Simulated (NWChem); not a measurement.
## Ionisation of trans-1,3,3,3-tetrafluoropropene (C₃H₂F₄)

```
C
C 1 1.3406
F 2 1.3329 1 122.24
H 1 1.0999 2 121.31 3 0.00
H 2 1.1027 3 113.36 1 179.98
C 1 1.4950 4 116.79 2 179.94
F 6 1.3560 1 111.22 4 58.87
F 6 1.3561 7 106.75 1 121.52
F 6 1.3563 7 107.50 8 115.07
```
Charge 0, spin multiplicity 1.

The numbers come from NWChem runs, not from measurements. All single points use one geometry, from PBE/def2-SVP, a minimum by its harmonic frequencies.

Basis set: def2-SVP. −ε marks an orbital energy of the parent.

B3LYP has NWChem's definition, with VWN1-RPA local correlation.

### Question
One of these methods gave a first vertical ionisation energy of 11.51 eV. Which?
A) −ε(HOMO) of B3LYP
B) −ε(HOMO) of BP86
C) −ε(HOMO) of PBE0
D) −ε(HOMO) of HF

### Answer
D, −ε(HOMO) of HF. The others give 7.13 (−ε(HOMO) of BP86), 8.47 (−ε(HOMO) of PBE0), 8.17 (−ε(HOMO) of B3LYP).
